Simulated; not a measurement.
# C: a trial structure relaxed, part 3 of 4

Aim: relax a trial structure of C and see where it ends.

DFT PBE, scalar-relativistic, plane waves, PAW. The steps go on from the part before.

### Step 4. Final relaxation

The end of the coarse run is made exact in the group found at a tolerance of 0.06 Å and reduced to its primitive cell.

Input file input.yaml:

```yaml
crystal:
  lattice:
    - [4.449509421, 0.0, 0.0]
    - [-2.2247547105, 3.853388193, 0.0]
    - [0.0, 0.0, 4.1407226371]
  atoms:
    - { symbol: C, position: [0.3692245943, 0.3116952713, 0.6580256574] }
    - { symbol: C, position: [0.6883047287, 0.057529323, 0.3246923241] }
    - { symbol: C, position: [0.942470677, 0.6307754057, 0.9913589907] }
    - { symbol: C, position: [0.6307754057, 0.6883047287, 0.1580256574] }
    - { symbol: C, position: [0.3116952713, 0.942470677, 0.8246923241] }
    - { symbol: C, position: [0.057529323, 0.3692245943, 0.4913589907] }
    - { symbol: C, position: [0.057529323, 0.6883047287, 0.3419743426] }
    - { symbol: C, position: [0.3116952713, 0.3692245943, 0.0086410093] }
    - { symbol: C, position: [0.6307754057, 0.942470677, 0.6753076759] }
    - { symbol: C, position: [0.942470677, 0.3116952713, 0.8419743426] }
    - { symbol: C, position: [0.6883047287, 0.6307754057, 0.5086410093] }
    - { symbol: C, position: [0.3692245943, 0.057529323, 0.1753076759] }
basis:
  ecutwfc: 420
kpoints:
  mp_grid: { grid: [6, 6, 8] }
hamiltonian:
  xc: pbe
scf:
  occupations: { method: gaussian, width: 0.02 }
output:
  forces: true
  stress: true
  eigenvalues: true
relax:
  adjacent_minimum: "off"
  f_tol: 0.01
  max_steps: 80
  cell: { stress_tol: 0.05 }
```

Run with:

```console
> dft run input.yaml --threads 1 --pin off --max-ram 2560MiB --backend cpu --events-out ev --progress --plain --runs-dir out
```

Output:

```text
Warning: RAYON_NUM_THREADS=1 ignored (pool sized by the plan → 1); use --threads N
Engine: dft, aarch64-unknown-linux-gnu
Pseudopotentials: kind: paw
Pseudopotential: C, paw, valence charge 4, recommended cutoff 420 eV (normal), C.paw
Functional definition: PBE
  parameter kappa = 0.804
  parameter beta = 0.06672455060314922
  exchange = pbe_x(kappa = kappa, mu = beta*pi^2/3)
  correlation = pbe_c(beta = beta)
Crystal: 12 atoms, lattice volume = 70.996 Å³
Basis set: ecut = 420 eV, 1387 PW (Γ), exchange–correlation on 60×60×60 points (8 copies of the dense FFT grid, shifted against one another)
Bands: 36, of which v1, the nominal top of the filled ones, is band 24 counted from 1 (23 counted from 0)
Symmetry: 12 space group operations
Space group: P6522 (ITA 179), of the structure as read, at distance tolerance 4.1e-5 Å
k-points: 35 of 288 (time reversal used)
Non-local potential: C, projectors of the file, l = 0: 2, l = 1: 2, l = 2: 1
PAW form: soft (Blöchl's): semilocal exchange-correlation on the pseudo side does not see the compensation charge
PAW one-centre angular grid: C, 110 points (default); XC on 64 Gauss nodes
Initial density: superposition of atomic densities (neutral atoms: chi_scale 0, normalization atom), corrected by the library's trained network
Initial wavefunctions: pseudopotential atomic-orbital guess
Functional: x = pbe(κ = 0.804, μ = 0.2195149727645171), c = pbe(β = 0.06672455060314922)
SCF iter   1: F=—  HF=-2992.462126 eV  |F-HF|=—  |Δ(HF+E_count)|=         —  Δρ=1.16e-2  dr2=3.86e-2  ethr=1.77e-3  ⟨swp⟩=6.1  Hψ=5485  notcnv=0  defer=28
preconditioner: auto → Resta (q_TF=auto, 2.556 Å⁻¹)  ε∞=5.4  [insulator: Δε(μ)=1.585 eV  Ē_g=14.564 eV  σ=0.020 eV  W_gap=1.00  n_scr=20 (ndim 8)  ℏωp=30.5 eV  f_vac=0.000  D(μ)=0.00/eV (n_scr^D=0)  ε∞_Penn≈5.4]
SCF iter   2: F=—  HF=-2992.459526 eV  |F-HF|=—  |Δ(HF+E_count)|=   2.60e-3  Δρ=6.40e-3  dr2=1.21e-2  ethr=8.04e-5  ⟨swp⟩=1.8  Hψ=1655  notcnv=0  defer=181
SCF iter   3: F=—  HF=-2992.458577 eV  |F-HF|=—  |Δ(HF+E_count)|=   9.49e-4  Δρ=4.00e-4  dr2=6.24e-5  ethr=2.52e-5  ⟨swp⟩=2.9  Hψ=2088  notcnv=0  defer=203
SCF iter   4: F=—  HF=-2992.458554 eV  |F-HF|=—  |Δ(HF+E_count)|=   2.27e-5  Δρ=6.52e-5  dr2=2.39e-6  ethr=1.30e-7  ⟨swp⟩=2.8  Hψ=1906  notcnv=0  defer=203
iter 5 did not close the SCF: its close was put off for the readings that it lacked (scf_convergence_deferred on its scf_iter line)
SCF iter   5: F=-2992.458555 eV  HF=-2992.458555 eV  |F-HF|=3.27e-8  |Δ(HF+E_count)|=   5.49e-7  Δρ=1.46e-5  dr2=9.53e-8  ethr=4.98e-9  ⟨swp⟩=2.7  Hψ=1977  notcnv=0  defer=203
SCF iter   6: F=-2992.458555 eV  HF=-2992.458555 eV  |F-HF|=7.50e-10  |Δ(HF+E_count)|=   4.93e-8  Δρ=1.71e-6  dr2=1.03e-9  ethr=1.98e-10  ⟨swp⟩=7.9  Hψ=5424  notcnv=0
SCF 1 converged in 6 iterations: F = -2992.458555 eV  dr2 = 1.03e-9
relax step   1: F+E_penalty+E_count = -2992.45855484 eV  Δ(F+E_penalty+E_count) = +0.000e0 eV  max|allowed force component| = 1.449e-2 eV/Å  Δτ_max = 0.0000 Å  P = +0.203 GPa  Ω = 70.996 Å³  (6 SCF iters, dr2 threshold 1.00e-7 eV, accepted)
Crystal: 12 atoms, lattice volume = 71.033 Å³
Initial density: handed on by an earlier stage of this run
Initial wavefunctions: those handed on with the density
iter 1 solved again at ethr=1.20e-8 eV; its pass at ethr=3.10e-3 eV (dr2=5.78e-6 eV) is discarded
SCF iter   1: F=—  HF=-2992.458440 eV  |F-HF|=—  |Δ(HF+E_count)|=         —  Δρ=1.18e-4  dr2=5.69e-6  ethr=1.20e-8  ⟨swp⟩=2.0  Hψ=4454  notcnv=0
preconditioner: auto → Resta (q_TF=auto, 2.556 Å⁻¹)  ε∞=5.4  [insulator: Δε(μ)=1.582 eV  Ē_g=14.565 eV  σ=0.020 eV  W_gap=1.00  n_scr=20 (ndim 8)  ℏωp=30.5 eV  f_vac=0.000  D(μ)=0.00/eV (n_scr^D=0)  ε∞_Penn≈5.4]
SCF iter   2: F=—  HF=-2992.458392 eV  |F-HF|=—  |Δ(HF+E_count)|=   4.84e-5  Δρ=6.69e-5  dr2=1.92e-6  ethr=1.19e-8  ⟨swp⟩=1.0  Hψ=1260  notcnv=0
SCF iter   3: F=-2992.458391 eV  HF=-2992.458391 eV  |F-HF|=8.72e-9  |Δ(HF+E_count)|=   3.52e-7  Δρ=6.66e-6  dr2=1.34e-8  ethr=4.11e-10  ⟨swp⟩=5.8  Hψ=6081  notcnv=0
SCF 2 converged in 3 iterations: F = -2992.458391 eV  dr2 = 1.34e-8
relax step   2: F+E_penalty+E_count = -2992.45839120 eV  Δ(F+E_penalty+E_count) = +1.636e-4 eV  max|allowed force component| = 8.282e-3 eV/Å  Δτ_max = 0.0003 Å  P = +0.067 GPa  Ω = 71.033 Å³  energy of the carried Pulay correction = -2.268e-4 eV  (3 SCF iters, dr2 threshold 1.97e-7 eV, accepted)
Crystal: 12 atoms, lattice volume = 71.057 Å³
iter 1 solved again at ethr=6.22e-9 eV; its pass at ethr=3.10e-3 eV (dr2=2.99e-6 eV) is discarded
SCF iter   1: F=—  HF=-2992.458315 eV  |F-HF|=—  |Δ(HF+E_count)|=         —  Δρ=8.89e-5  dr2=3.13e-6  ethr=6.22e-9  ⟨swp⟩=2.4  Hψ=4636  notcnv=0
preconditioner: auto → Resta (q_TF=auto, 2.556 Å⁻¹)  ε∞=5.4  [insulator: Δε(μ)=1.582 eV  Ē_g=14.562 eV  σ=0.020 eV  W_gap=1.00  n_scr=20 (ndim 8)  ℏωp=30.5 eV  f_vac=0.000  D(μ)=0.00/eV (n_scr^D=0)  ε∞_Penn≈5.4]
SCF iter   2: F=—  HF=-2992.458267 eV  |F-HF|=—  |Δ(HF+E_count)|=   4.79e-5  Δρ=4.98e-5  dr2=1.02e-6  ethr=6.22e-9  ⟨swp⟩=1.0  Hψ=1260  notcnv=0
SCF iter   3: F=-2992.458267 eV  HF=-2992.458267 eV  |F-HF|=3.59e-9  |Δ(HF+E_count)|=   1.82e-7  Δρ=4.74e-6  dr2=1.03e-8  ethr=9.48e-11  ⟨swp⟩=6.1  Hψ=6370  notcnv=0
SCF 3 converged in 3 iterations: F = -2992.458267 eV  dr2 = 1.03e-8
relax step   3: F+E_penalty+E_count = -2992.45826660 eV  Δ(F+E_penalty+E_count) = +1.246e-4 eV  max|allowed force component| = 1.753e-3 eV/Å  Δτ_max = 0.0002 Å  P = -0.003 GPa  Ω = 71.057 Å³  energy of the carried Pulay correction = -3.727e-4 eV  (3 SCF iters, dr2 threshold 4.55e-8 eV, accepted)
Initial wavefunctions: pseudopotential atomic-orbital guess (no wavefunctions were taken with the density)
iter 1 solved again at ethr=1.75e-8 eV; its pass at ethr=3.10e-3 eV (dr2=8.41e-6 eV) is discarded
SCF iter   1: F=—  HF=-2992.458546 eV  |F-HF|=—  |Δ(HF+E_count)|=         —  Δρ=7.23e-6  dr2=1.39e-8  ethr=1.75e-8  ⟨swp⟩=3.9  Hψ=9665  notcnv=0
preconditioner: auto → Resta (q_TF=auto, 2.556 Å⁻¹)  ε∞=5.4  [insulator: Δε(μ)=1.583 eV  Ē_g=14.561 eV  σ=0.020 eV  W_gap=1.00  n_scr=20 (ndim 8)  ℏωp=30.5 eV  f_vac=0.000  D(μ)=0.00/eV (n_scr^D=0)  ε∞_Penn≈5.4]
SCF iter   2: F=—  HF=-2992.458499 eV  |F-HF|=—  |Δ(HF+E_count)|=   4.77e-5  Δρ=4.06e-6  dr2=4.64e-9  ethr=2.90e-11  ⟨swp⟩=2.1  Hψ=2104  notcnv=0
SCF iter   3: F=—  HF=-2992.458499 eV  |F-HF|=—  |Δ(HF+E_count)|=   3.21e-9  Δρ=5.02e-7  dr2=1.57e-10  ethr=9.66e-12  ⟨swp⟩=2.5  Hψ=2177  notcnv=0
SCF iter   4: F=-2992.458499 eV  HF=-2992.458499 eV  |F-HF|=3.64e-12  |Δ(HF+E_count)|=  1.10e-10  Δρ=1.10e-7  dr2=7.02e-12  ethr=1.00e-12  ⟨swp⟩=4.1  Hψ=3674  notcnv=0
SCF 4 converged in 4 iterations: F = -2992.458499 eV  dr2 = 7.02e-12
relax step   4: F+E_penalty+E_count = -2992.45849871 eV  Δ(F+E_penalty+E_count) = -2.321e-4 eV  max|allowed force component| = 1.807e-3 eV/Å  Δτ_max = 0.0000 Å  P = +0.004 GPa  Ω = 71.057 Å³  stress off target by 1.54e-2 GPa  SCF on the basis re-selected at this cell (its energy is not comparable with the rows above)  (4 SCF iters)
basis re-selected at this cell: Δ(F+E_penalty+E_count) = -2.321e-4 eV, ΔP = +0.007 GPa vs the last step (what re-selecting the basis moved, of the pressure what is left beyond the Pulay correction that the steps carried, after the strain that the cell walked since its last selection, with what the two solves' SCF thresholds leave and, on support functions, any second-order correction that the steps lacked; it is no measure of the basis error at this ecutwfc). This SCF's stress stands 1.54e-2 GPa from its target on what of the cell is left free (relax.cell.stress_tol is 5.00e-2 GPa) and its largest allowed force component is 1.81e-3 eV/Å (relax.f_tol is 1.00e-2 eV/Å): within both
SCF converged after 4 iterations
Free energy (F): -2992.458499 eV
Harris-Foulkes:  -2992.458499 eV  (|F-HF|=3.64e-12)
Internal energy: -2992.458499 eV  (E = F + TS)
E sigma→0 (E₀):  -2992.458499 eV
Fermi energy:    13.963894 eV
--- Per-component energies (eV) ---
  E_band       = 197.828519
  E_kinetic    = 1080.183612
  E_local      = -735.897459  (includes V_loc(G=0)·N_el)
  E_nonlocal   = 320.137776
  E_hartree    = 162.194259
  E_xc         = -577.158353
  E_vxc        = -716.163164  (∫ρ·V_xc dr)
  E_paw        = -1186.613143  (= ΣΔE_a)
  E_vpaw       = -74.820877  (= ΣTr[D̂ρ^β])
  E_aug_tail   = 0.000087  (compensation charges beyond the density's cutoff)
  E_ewald      = -2055.305277
  E_smearing   = -0.000000  (= −TS)
  E_closure    = 0.000000  (closes the sum)
  Σ components = -2992.458499   (vs F -2992.458499, Δ=0.00e0)
--- Forces (eV/Å), atoms counted from 1 ---
  atom   1  C      0.00158261     0.00067006     0.00180661
  atom   2  C     -0.00137159     0.00103555     0.00180661
  atom   3  C     -0.00021102    -0.00170561     0.00180661
  atom   4  C     -0.00158261    -0.00067006     0.00180661
  atom   5  C      0.00137159    -0.00103555     0.00180661
  atom   6  C      0.00021102     0.00170561     0.00180661
  atom   7  C      0.00158261    -0.00067006    -0.00180661
  atom   8  C     -0.00021102     0.00170561    -0.00180661
  atom   9  C     -0.00137159    -0.00103555    -0.00180661
  atom  10  C     -0.00158261     0.00067006    -0.00180661
  atom  11  C      0.00021102    -0.00170561    -0.00180661
  atom  12  C      0.00137159     0.00103555    -0.00180661
  max |Σ_I F_I| component: 6.59e-17 eV/Å
--- Stress (GPa, compression-positive) ---
        0.013333      -0.000000       0.000000
       -0.000000       0.013333       0.000000
        0.000000       0.000000      -0.015369
  P = ⅓ Tr σ = 0.0038 GPa (0.038 kbar)
--- Band table (eV; the first three rows and the last of 35) ---
  k-point 0: bands = ["-8.7610", "-3.5002", "-3.5002", "-2.1787", "-2.1787", "0.2887", "0.2887", "1.4555", "1.6841", "3.5223", "4.5884", "4.6700", "4.6700", "5.2130", "5.2130", "5.4789", "6.6035", "7.9277", "7.9277", "9.9386", "9.9386", "12.3722", "12.3722", "13.1728", "15.4729", "15.4729", "16.7925", "16.7925", "19.4313", "19.4313", "19.7119", "20.0530", "20.3131", "20.3131", "21.9488", "21.9945"]
  k-point 1: bands = ["-8.6598", "-4.3985", "-2.7864", "-2.1499", "-2.0418", "-0.1395", "1.0012", "1.4488", "1.6468", "2.8287", "3.4666", "4.3474", "4.8991", "5.4477", "5.8763", "6.3035", "6.7570", "7.4093", "8.7921", "9.0497", "11.0628", "12.2387", "12.2411", "13.0778", "15.1114", "15.8893", "16.7467", "17.0921", "18.7388", "19.1182", "19.7884", "20.2458", "20.5658", "20.8063", "21.5556", "21.9529"]
  k-point 2: bands = ["-8.3583", "-5.3883", "-2.2338", "-1.9855", "-1.7279", "-0.1923", "1.0634", "1.3811", "1.4503", "2.3934", "2.4418", "4.4027", "4.4342", "5.4816", "6.6157", "6.6511", "7.1177", "8.5489", "8.6046", "10.0020", "11.2006", "11.7415", "12.1331", "12.8101", "15.4356", "16.2296", "17.0885", "17.5371", "18.3158", "18.4904", "19.5363", "20.7563", "20.8041", "20.8829", "21.0454", "21.0884"]
  k-point 34: bands = ["-5.7142", "-5.7142", "-4.6875", "-4.6875", "-2.6774", "-2.6774", "3.0227", "3.0227", "3.3850", "3.3850", "3.4840", "3.4840", "7.5745", "7.5745", "7.8361", "7.8361", "8.2568", "8.2568", "9.1108", "9.1108", "10.3754", "10.3754", "10.4202", "10.4202", "15.1775", "15.1775", "16.0924", "16.0924", "18.0806", "18.0806", "19.6368", "19.6368", "20.6325", "20.6325", "21.2106", "21.2106"]
--- Relaxed structure (3 steps of the walk, 3 accepted, 1 SCFs on fresh bases) ---
  F+E_penalty+E_count = -2992.45849871 eV   max|allowed force component| = 1.807e-3 eV/Å   (the final SCF, on the basis selected at the relaxed cell)
  cell:  # Å, volume = 71.0566 Å³
    - [4.451055172479156, 0.0, 4.3115593402888534e-36]
    - [-2.225527586239578, 3.854726853013075, -2.8881971083731535e-37]
    - [4.012346007672615e-36, 2.0061730038363076e-36, 4.14140577057212]
  atoms:
    - { symbol: C, position: [0.3692328425258017, 0.3117727230711993, 0.6580980152485303] }
    - { symbol: C, position: [0.6882272769288008, 0.057460119454602436, 0.32476468191519703] }
    - { symbol: C, position: [0.9425398805453976, 0.6307671574741984, 0.9914313485818638] }
    - { symbol: C, position: [0.6307671574741984, 0.6882272769288009, 0.15809801524853037] }
    - { symbol: C, position: [0.3117727230711992, 0.9425398805453976, 0.8247646819151969] }
    - { symbol: C, position: [0.0574601194546025, 0.36923284252580174, 0.4914313485818637] }
    - { symbol: C, position: [0.057460119454602554, 0.6882272769288009, 0.3419019847514695] }
    - { symbol: C, position: [0.3117727230711993, 0.36923284252580174, 0.008568651418136279] }
    - { symbol: C, position: [0.6307671574741983, 0.9425398805453976, 0.6752353180848029] }
    - { symbol: C, position: [0.9425398805453976, 0.3117727230711993, 0.8419019847514696] }
    - { symbol: C, position: [0.6882272769288008, 0.6307671574741984, 0.5085686514181363] }
    - { symbol: C, position: [0.3692328425258015, 0.057460119454602436, 0.17523531808480294] }
```

Wall time 29 s (1 thread of Arm Neoverse V2, shared host); peak memory 0.33 GiB.

Relaxation path:

| step | energy from step 1 (eV/cell) | largest force component (eV/Å) | pressure (GPa) | volume (Å³) |
| --- | --- | --- | --- | --- |
| 1 | 0.0000 | 0.0145 | 0.20 | 71.00 |
| 2 | 0.0002 | 0.0083 | 0.07 | 71.03 |
| 3 | 0.0003 | 0.0018 | 0.00 | 71.06 |
| 4 | 0.0001 | 0.0018 | 0.00 | 71.06 |

Step 1 is the start. Step 4 repeats the geometry before it on a plane-wave basis chosen anew for that cell, so its energy need not be comparable with the rows above.

|  | before | after | change |
| --- | --- | --- | --- |
| a (Å) | 4.450 | 4.451 | 0.0 % |
| b (Å) | 4.450 | 4.451 | 0.0 % |
| c (Å) | 4.141 | 4.141 | 0.0 % |
| volume (Å³/atom) | 5.92 | 5.92 | +0.1 % |
| shortest distance (Å) | 1.518 | 1.518 | 0.0 % |
| space group (0.01 Å) | P6_522 | P6_522 | same |

The run keeps the 12 symmetry operations of the start, so it could not have lowered the symmetry.

[end of part 3 of 4]
